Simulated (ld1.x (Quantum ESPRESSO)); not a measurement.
# Pseudopotential generation for Cl: TM, PBE

Do these settings give a usable potential? It is generated, then checked for transferability, scattering, ghosts and hardness.

Method: ld1.x (Quantum ESPRESSO) 7.5, PBE, scalar-relativistic.

## Step 1: Settings

The settings as typed:

```json
{
 "element": "chlorine (Cl, Z = 17)",
 "type": "norm-conserving Troullier–Martins (Kleinman–Bylander form)",
 "frozen core": "[Ne]",
 "valence charge": "7",
 "reference configuration": "3s2 3p3.5 (charge +1.5)",
 "partial waves": "3s (bound): rc 1.05 bohr; 3p (bound): rc 0.95 bohr; 3d channel at 0.35 Ry: rc 0.85 bohr",
 "local potential": "all-electron potential smoothed inside 0.65 bohr (lloc = -1)",
 "core correction": "a·sin(br)/r model core inside 0.55 bohr"
}
```

The nodes and maxima of the atom's own shells, from an earlier all-electron run, set the scale for the radii.

All-electron outer shells of the reference configuration (PBE, scalar-relativistic, ld1.x):

```csv
shell,level (eV),outermost node (bohr),outermost maximum (bohr)
2p,-211.78,–,0.30
3s,-38.35,0.55,1.26
3p,-25.40,0.53,1.37
3d,-8.66,–,1.83
```

## Step 2: The generation run

File Cl.in:

```
 &input
   title='Cl', zed=17., rel=1, dft='PBE', iswitch=3,
   config='[Ne] 3s2 3p3.5 3d-2',
   nld=3, rlderiv=1.15, eminld=-5.0, emaxld=5.0, deld=0.02
 /
 &inputp
   pseudotype=2, tm=.true., lloc=-1, rcloc=0.65,
   nlcc=.true., rcore=0.55,
   file_pseudopw='Cl.UPF', file_wfcaegen='ae.wfc', file_wfcncgen='nc.wfc', file_beta='beta', file_chi='chi'
 /
3
3S  1  0   2.00   0.00  1.05  1.05  0.0
3P  2  1   3.50   0.00  0.95  0.95  0.0
3D  3  2  -2.00   0.35  0.85  0.85  0.0
 &test
   configts(1)='3s2 3p3.5'
 /
```

Started as:

```sh
ld1.x < Cl.in > Cl.out
```

Output in Cl.out (without the banner and most projector matrices):

```text
     Program LD1 v.7.5
     --------------------------- All-electron run ----------------------------

     Cl
     scalar relativistic calculation

     atomic number is 17.00
     dft =PBE   lsd =0 sic =0 latt =0  beta=0.20 tr2=1.0E-14
     Exchange-correlation= PBE
                           (   1   4   3   4   0   0   0)
     mesh =1157 r(mesh) = 101.16842 a.u. xmin = -7.00 dx = 0.01250
     1 Ry =  13.60569312 eV, c = 137.03599908

     n l     nl                  e(Ry)          e(Ha)          e(eV)
     1 0     1S 1( 2.00)      -203.7313      -101.8656     -2771.9052
     2 0     2S 1( 2.00)       -20.0502       -10.0251      -272.7962
     2 1     2P 1( 6.00)       -15.5658        -7.7829      -211.7841
     3 0     3S 1( 2.00)        -2.8186        -1.4093       -38.3487
     3 1     3P 1( 3.50)        -1.8666        -0.9333       -25.3958

     final scf error:  8.9E-15 reached in  21 iterations

     Etot =    -921.025899 Ry,    -460.512949 Ha,  -12531.195734 eV

     Ekin =     925.256179 Ry,     462.628090 Ha,   12588.751636 eV
     Encl =   -2175.255385 Ry,   -1087.627693 Ha,  -29595.857234 eV
     Eh   =     383.979513 Ry,     191.989756 Ha,    5224.307419 eV
     Exc  =     -55.006206 Ry,     -27.503103 Ha,    -748.397556 eV

     normalization and overlap integrals

     s(1S/1S) =  1.000000  <r> =   0.0910  <r2> =    0.0111  r(max) =   0.0596
     s(2S/2S) =  1.000000  <r> =   0.4439  <r2> =    0.2341  r(max) =   0.3603
     s(2P/2P) =  1.000000  <r> =   0.4065  <r2> =    0.2059  r(max) =   0.3025
     s(3S/3S) =  1.000000  <r> =   1.4657  <r2> =    2.4748  r(max) =   1.2577
     s(3P/3P) =  1.000000  <r> =   1.6511  <r2> =    3.1988  r(max) =   1.3727

     ------------------------ End of All-electron run ------------------------

     --------------------- Generating NC pseudopotential ---------------------

      Generating local potential from pseudized AE potential:
      Matching radius rcloc =   0.6500

      Local pseudo, rcloc= 0.648 Estimated cut-off energy=    55.99 Ry

      Computing core charge for nlcc:

       r > 0.55 : true rho core
       r < 0.55 : rho core = a sin(br)/r    a=  29.90  b=   4.56

      Integrated core pseudo-charge :   5.49

      Wfc   3S  rcut= 1.043  Using Troullier-Martins method

      Wfc   3P  rcut= 0.943  Using Troullier-Martins method

      Wfc   3D  rcut= 0.854  Using Troullier-Martins method

     ------------------- End of pseudopotential generation -------------------

     [... the all-electron block is printed once more ...]


     Computing logarithmic derivative in   1.14517
     Computing logarithmic derivative in   1.14517
     Computing the partial wave expansion
     R is outside the sphere for l=    0 j= 0.00
     R is outside the sphere for l=    1 j= 0.00
     R is outside the sphere for l=    2 j= 0.00

     ---------------------- Testing the pseudopotential ----------------------

     Cl
     scalar relativistic calculation

     atomic number is 17.00   valence charge is  7.00
     dft =PBE   lsd =0 sic =0 latt =0  beta=0.20 tr2=1.0E-14
     mesh =1157 r(mesh) = 101.16842 xmin = -7.00 dx = 0.01250

     n l     nl             e AE (Ry)        e PS (Ry)    De AE-PS (Ry)
     1 0     3S   1( 2.00)       -2.81858       -2.81858        0.00000
     2 1     3P   1( 3.50)       -1.86655       -1.86650       -0.00006

     eps = 1.2E-16  iter =  4

     Etot =    -921.025899 Ry,    -460.512949 Ha,  -12531.195734 eV
     Etotps =   -42.119732 Ry,     -21.059866 Ha,    -573.068150 eV

     Ekin =      10.642559 Ry,       5.321280 Ha,     144.799394 eV
     Encl =     -58.050031 Ry,     -29.025015 Ha,    -789.810906 eV
     Ehrt =      17.178277 Ry,       8.589138 Ha,     233.722364 eV
     Ecxc =     -19.127858 Ry,      -9.563929 Ha,    -260.247761 eV
     (Ecc =     -13.935355 Ry,      -6.967678 Ha,    -189.600165 eV)
     Epseu=       7.237320 Ry,       3.618660 Ha,      98.468758 eV

     ---------------------- End of pseudopotential test ----------------------
```

It took 1.3 s on 1 thread, shared host. This counts the later configuration tests of the new file too.

Partial waves on a coarse radial grid (AE all-electron, PS pseudo):

| r (bohr) | 3s AE | 3s PS | 3p AE | 3p PS |
| --- | --- | --- | --- | --- |
| 0.053 | 0.2432 | 0.0345 | -0.0888 | 0.0122 |
| 0.105 | 0.0716 | 0.0682 | -0.2275 | 0.0458 |
| 0.158 | -0.1662 | 0.1021 | -0.3364 | 0.0956 |
| 0.210 | -0.3438 | 0.1347 | -0.3909 | 0.1507 |
| 0.262 | -0.4381 | 0.1666 | -0.3953 | 0.2028 |
| 0.315 | -0.4544 | 0.1984 | -0.3582 | 0.2456 |
| 0.368 | -0.4076 | 0.2298 | -0.2905 | 0.2749 |
| 0.420 | -0.3189 | 0.2608 | -0.2046 | 0.2919 |
| 0.473 | -0.2014 | 0.2934 | -0.1056 | 0.3017 |
| 0.525 | -0.0721 | 0.3275 | -0.0034 | 0.3097 |
| 0.578 | 0.0638 | 0.3660 | 0.1009 | 0.3218 |
| 0.630 | 0.1945 | 0.4086 | 0.2001 | 0.3418 |
| 0.683 | 0.3201 | 0.4581 | 0.2956 | 0.3739 |
| 0.735 | 0.4328 | 0.5131 | 0.3823 | 0.4179 |
| 0.788 | 0.5354 | 0.5750 | 0.4627 | 0.4740 |
| 0.840 | 0.6232 | 0.6391 | 0.5333 | 0.5353 |
| 0.893 | 0.6997 | 0.7041 | 0.5969 | 0.5970 |
| 0.945 | 0.7623 | 0.7630 | 0.6512 | 0.6512 |
| 0.998 | 0.8138 | 0.8139 | 0.6984 | 0.6984 |
| 1.050 | 0.8531 | 0.8531 | 0.7370 | 0.7370 |
| 1.102 | 0.8820 | 0.8820 | 0.7683 | 0.7683 |
| 1.155 | 0.9017 | 0.9017 | 0.7934 | 0.7934 |
| 1.208 | 0.9127 | 0.9127 | 0.8119 | 0.8119 |
| 1.260 | 0.9160 | 0.9160 | 0.8243 | 0.8243 |
| 1.313 | 0.9126 | 0.9126 | 0.8316 | 0.8316 |
| 1.365 | 0.9036 | 0.9036 | 0.8341 | 0.8341 |

## Step 3: Configuration tests

File Cl.test.in:

```
 &input
   title='Cl', zed=17., rel=1, dft='PBE', iswitch=2,
   config='[Ne] 3s2 3p3.5 3d-2'
 /
 &test
   file_pseudo='Cl.UPF', nconf=8,
   configts(1)='3s2 3p3.5',
   configts(2)='3s2 3p5',
   configts(3)='3s2 3p4',
   configts(4)='3s2 3p3',
   configts(5)='3s1 3p6',
   configts(6)='3s2 3p4.5',
   configts(7)='3s1 3p5',
   configts(8)='3s2 3p2'
 /
```

Started as:

```sh
ld1.x < Cl.test.in > Cl.test.out
```

Cl.test.out, the pseudopotential blocks:

```text
     ---------------------- Testing the pseudopotential ----------------------

     Cl
     scalar relativistic calculation

     atomic number is 17.00   valence charge is  7.00
     dft =PBE   lsd =0 sic =0 latt =0  beta=0.20 tr2=1.0E-14
     mesh =1157 r(mesh) = 101.16842 xmin = -7.00 dx = 0.01250

     n l     nl             e AE (Ry)        e PS (Ry)    De AE-PS (Ry)
     1 0     3S   1( 2.00)       -2.81858       -2.81858        0.00000
     2 1     3P   1( 3.50)       -1.86655       -1.86650       -0.00006

     eps = 1.3E-16  iter =  4

     Etot =    -921.025899 Ry,    -460.512949 Ha,  -12531.195734 eV
     Etotps =   -42.119732 Ry,     -21.059866 Ha,    -573.068150 eV

     Ekin =      10.642559 Ry,       5.321280 Ha,     144.799394 eV
     Encl =     -58.050031 Ry,     -29.025015 Ha,    -789.810906 eV
     Ehrt =      17.178277 Ry,       8.589138 Ha,     233.722365 eV
     Ecxc =     -19.127858 Ry,      -9.563929 Ha,    -260.247761 eV
     (Ecc =     -13.935355 Ry,      -6.967678 Ha,    -189.600165 eV)
     Epseu=       7.237320 Ry,       3.618660 Ha,      98.468758 eV

     ---------------------- End of pseudopotential test ----------------------

     ---------------------- Testing the pseudopotential ----------------------

     Cl
     [...]
     n l     nl             e AE (Ry)        e PS (Ry)    De AE-PS (Ry)
     1 0     3S   1( 2.00)       -1.52083       -1.52221        0.00138
     2 1     3P   1( 5.00)       -0.63174       -0.63296        0.00122

     eps = 5.5E-15  iter = 28

     Etot =    -922.868208 Ry,    -461.434104 Ha,  -12556.261628 eV
     Etotps =   -43.963384 Ry,     -21.981692 Ha,    -598.152310 eV
     dEtot_ae =      -1.842309 Ry
     dEtot_ps =      -1.843652 Ry,   Delta E=       0.001342 Ry

     [...]
     ---------------------- End of pseudopotential test ----------------------

     ---------------------- Testing the pseudopotential ----------------------

     Cl
     [...]
     n l     nl             e AE (Ry)        e PS (Ry)    De AE-PS (Ry)
     1 0     3S   1( 2.00)       -2.35887       -2.35966        0.00079
     2 1     3P   1( 4.00)       -1.42777       -1.42842        0.00065

     eps = 6.6E-15  iter = 14

     Etot =    -921.848393 Ry,    -460.924196 Ha,  -12542.386341 eV
     Etotps =   -42.942450 Ry,     -21.471225 Ha,    -584.261794 eV
     dEtot_ae =      -0.822494 Ry
     dEtot_ps =      -0.822718 Ry,   Delta E=       0.000223 Ry

     [...]
     ---------------------- End of pseudopotential test ----------------------

     ---------------------- Testing the pseudopotential ----------------------

     Cl
     [...]
     n l     nl             e AE (Ry)        e PS (Ry)    De AE-PS (Ry)
     1 0     3S   1( 2.00)       -3.30131       -3.30019       -0.00112
     2 1     3P   1( 3.00)       -2.32879       -2.32784       -0.00094

     eps = 8.5E-15  iter =  9

     Etot =    -919.978069 Ry,    -459.989035 Ha,  -12516.939290 eV
     Etotps =   -41.072070 Ry,     -20.536035 Ha,    -558.813976 eV
     dEtot_ae =       1.047829 Ry
     dEtot_ps =       1.047663 Ry,   Delta E=       0.000167 Ry

     [...]
     ---------------------- End of pseudopotential test ----------------------

     ---------------------- Testing the pseudopotential ----------------------

     Cl
     [...]
     n l     nl             e AE (Ry)        e PS (Ry)    De AE-PS (Ry)
     1 0     3S   1( 1.00)       -1.56901       -1.57046        0.00145
     2 1     3P   1( 6.00)       -0.67170       -0.67289        0.00119

     eps = 8.0E-15  iter = 17

     Etot =    -921.974959 Ry,    -460.987479 Ha,  -12544.108353 eV
     Etotps =   -43.069897 Ry,     -21.534948 Ha,    -585.995796 eV
     dEtot_ae =      -0.949060 Ry
     dEtot_ps =      -0.950164 Ry,   Delta E=       0.001104 Ry

     [...]
     ---------------------- End of pseudopotential test ----------------------

     ---------------------- Testing the pseudopotential ----------------------

     Cl
     [...]
     n l     nl             e AE (Ry)        e PS (Ry)    De AE-PS (Ry)
     1 0     3S   1( 2.00)       -1.92498       -1.92622        0.00125
     2 1     3P   1( 4.50)       -1.01498       -1.01606        0.00108

     eps = 4.9E-15  iter = 17

     Etot =    -922.457888 Ry,    -461.228944 Ha,  -12550.678939 eV
     Etotps =   -43.552437 Ry,     -21.776219 Ha,    -592.561098 eV
     dEtot_ae =      -1.431989 Ry
     dEtot_ps =      -1.432705 Ry,   Delta E=       0.000716 Ry

     [...]
     ---------------------- End of pseudopotential test ----------------------

     ---------------------- Testing the pseudopotential ----------------------

     Cl
     [...]
     n l     nl             e AE (Ry)        e PS (Ry)    De AE-PS (Ry)
     1 0     3S   1( 1.00)       -2.40591       -2.40646        0.00054
     2 1     3P   1( 5.00)       -1.46886       -1.46931        0.00045

     eps = 7.9E-15  iter = 13

     Etot =    -920.914288 Ry,    -460.457144 Ha,  -12529.677196 eV
     Etotps =   -42.008206 Ry,     -21.004103 Ha,    -571.550753 eV
     dEtot_ae =       0.111611 Ry
     dEtot_ps =       0.111527 Ry,   Delta E=       0.000084 Ry

     [...]
     ---------------------- End of pseudopotential test ----------------------

     ---------------------- Testing the pseudopotential ----------------------

     Cl
     [...]
     n l     nl             e AE (Ry)        e PS (Ry)    De AE-PS (Ry)
     1 0     3S   1( 2.00)       -4.32741       -4.32337       -0.00404
     2 1     3P   1( 2.00)       -3.31582       -3.31335       -0.00246

     eps = 9.7E-15  iter =  8

     Etot =    -917.162526 Ry,    -458.581263 Ha,  -12478.631870 eV
     Etotps =   -38.258122 Ry,     -19.129061 Ha,    -520.528274 eV
     dEtot_ae =       3.863373 Ry
     dEtot_ps =       3.861610 Ry,   Delta E=       0.001763 Ry

     [...]
     ---------------------- End of pseudopotential test ----------------------
```

The tests as a table, with energies relative to 3s2 3p3.5. The frozen-core shift comes from a second all-electron run, not shown, with the core orbitals held at their reference shape; it is that run's ΔE less the relaxed one.

| valence configuration | charge | ΔE all-electron (eV) | error AE − PS (meV) | frozen-core shift (meV) |
| --- | --- | --- | --- | --- |
| 3s2 3p5 | 0 | -25.066 | +18 | +1.8 |
| 3s2 3p4 | +1 | -11.191 | +3.0 | +0.2 |
| 3s2 3p3 | +2 | 14.256 | +2.3 | +1.5 |
| 3s1 3p6 | 0 | -12.913 | +15 | +1.0 |
| 3s2 3p4.5 | +0.5 | -19.483 | +9.7 | +1.0 |
| 3s1 3p5 | +1 | 1.519 | +1.1 | -0.1 |
| 3s2 3p2 | +3 | 52.564 | +24 | +16 |

## Step 4: Does it scatter like the atom?

Taken from the files of the generation run. The phase is arctan(r·u′/u) with u = r·R, unwrapped, with energies in Ry. A pole is an energy at which the radial function vanishes at the test radius. The pseudo phase is shifted by a multiple of π to meet the all-electron one at the reference energy. Levels narrower than the energy grid can be missing from the poles. The last column is the largest difference on the grid between −1 and +1 Ry.

| channel | radius (bohr) | reference (Ry) | poles AE | poles PS | window around the reference with phases within 0.05 rad (Ry) | largest difference near zero (rad) |
| --- | --- | --- | --- | --- | --- | --- |
| s | 1.15 | -2.82 | none | none | the whole range | 0.019 |
| p | 1.15 | -1.87 | none | 4.42 | below -0.2 | 0.140 |
| d | 1.15 | 0.35 | none | none | the whole range | 0.000 |

Phases (rad) along the scan:

| E (Ry) | p AE | p PS | d AE | d PS |
| --- | --- | --- | --- | --- |
| -5.00 | 1.046 | 1.030 | 1.139 | 1.139 |
| -4.48 | 1.003 | 0.989 | 1.113 | 1.113 |
| -3.96 | 0.951 | 0.940 | 1.082 | 1.082 |
| -3.44 | 0.887 | 0.879 | 1.045 | 1.045 |
| -2.92 | 0.808 | 0.804 | 1.000 | 1.000 |
| -2.40 | 0.709 | 0.707 | 0.945 | 0.945 |
| -1.88 | 0.583 | 0.583 | 0.876 | 0.876 |
| -1.36 | 0.422 | 0.419 | 0.787 | 0.787 |
| -0.84 | 0.223 | 0.208 | 0.670 | 0.670 |
| -0.32 | -0.009 | -0.050 | 0.514 | 0.514 |
| 0.20 | -0.255 | -0.336 | 0.308 | 0.308 |
| 0.72 | -0.488 | -0.610 | 0.049 | 0.049 |
| 1.24 | -0.688 | -0.843 | -0.243 | -0.242 |
| 1.76 | -0.850 | -1.030 | -0.523 | -0.523 |
| 2.28 | -0.977 | -1.176 | -0.758 | -0.758 |
| 2.80 | -1.077 | -1.294 | -0.940 | -0.939 |
| 3.32 | -1.157 | -1.393 | -1.077 | -1.076 |
| 3.84 | -1.222 | -1.480 | -1.180 | -1.180 |
| 4.36 | -1.274 | -1.562 | -1.261 | -1.260 |
| 4.88 | -1.319 | -1.643 | -1.324 | -1.323 |

## Step 5: Cutoff and ghost test in a Bessel basis

This step uses the generator's waves and projectors in a separate script. Basis: spherical Bessel functions vanishing at 20 bohr, q² up to the cutoff; potential fixed at the reference.

All-electron valence levels (Ry): 3s -2.8186, 3p -1.8665. The lowest levels of each channel (Ry) by cutoff; the last column sums, over occupied levels, occupation times the distance from the level at 400 Ry. A positive value at high cutoff is not a bound level.

| cutoff (Ry) | s #1 | s #2 | p #1 | d #1 | f #1 | Σ f·Δε (mRy) |
| --- | --- | --- | --- | --- | --- | --- |
| 8 | -2.6387 | -0.6443 | -1.6991 | -0.4902 | -0.1473 | 945.0 |
| 15 | -2.7292 | -0.6497 | -1.7330 | -0.5416 | -0.1474 | 645.4 |
| 25 | -2.8082 | -0.6539 | -1.7461 | -0.5783 | -0.1474 | 441.4 |
| 40 | -2.9063 | -1.9298 | -1.7556 | -0.6052 | -0.1474 | 563.1 |
| 55 | -5.0087 | -2.8016 | -1.7582 | -0.6178 | -0.1474 | 412.3 |
| 80 | -6.8248 | -2.8153 | -1.7974 | -0.6281 | -0.1474 | 248.0 |
| 110 | -7.3290 | -2.8161 | -1.8498 | -0.6338 | -0.1474 | 62.9 |
| 140 | -7.4097 | -2.8179 | -1.8644 | -0.6356 | -0.1474 | 7.8 |
| 160 | -7.4273 | -2.8182 | -1.8660 | -0.6360 | -0.1474 | 2.0 |
| 230 | -7.4563 | -2.8185 | -1.8660 | -0.6361 | -0.1474 | 1.2 |
| 260 | -7.4585 | -2.8185 | -1.8661 | -0.6361 | -0.1474 | 1.0 |
| 350 | -7.4589 | -2.8186 | -1.8663 | -0.6362 | -0.1474 | 0.1 |
| 400 | -7.4589 | -2.8186 | -1.8663 | -0.6362 | -0.1474 | 0.0 |

The sum stays within 10 mRy from 140 Ry and within 1 mRy from 260 Ry. The sum leaves out empty levels, which can need more. Ghost test: ghost state, bound below the all-electron valence or empty levels of the same l: s at -101.5 eV.

## Step 6: Results

| quantity | value |
| --- | --- |
| cutoffs for 10 and 1 mRy, occupied levels | 140 Ry and 260 Ry |
| bound ghosts | s at -101.48 eV |
| largest test error (AE − PS) | +24 meV, for 3s2 3p2 |
| largest phase difference near zero energy, channels read | 0.140 rad |

In words: A bound ghost (s) makes it unfit for use: electrons can fall into a state that the atom doesn't have. The worst unpolarised test, 3s2 3p2, is off by 24 meV on 52.6 eV; by total energies transferability rates as good. Atomic tests can pass in spite of a ghost, since they solve only for the levels asked. The potential is very hard: the looser tolerance needs 140 Ry. Near zero energy the largest phase difference among the channels read is 0.14 rad, in the p channel. All of this concerns the isolated atom, not yet a solid.
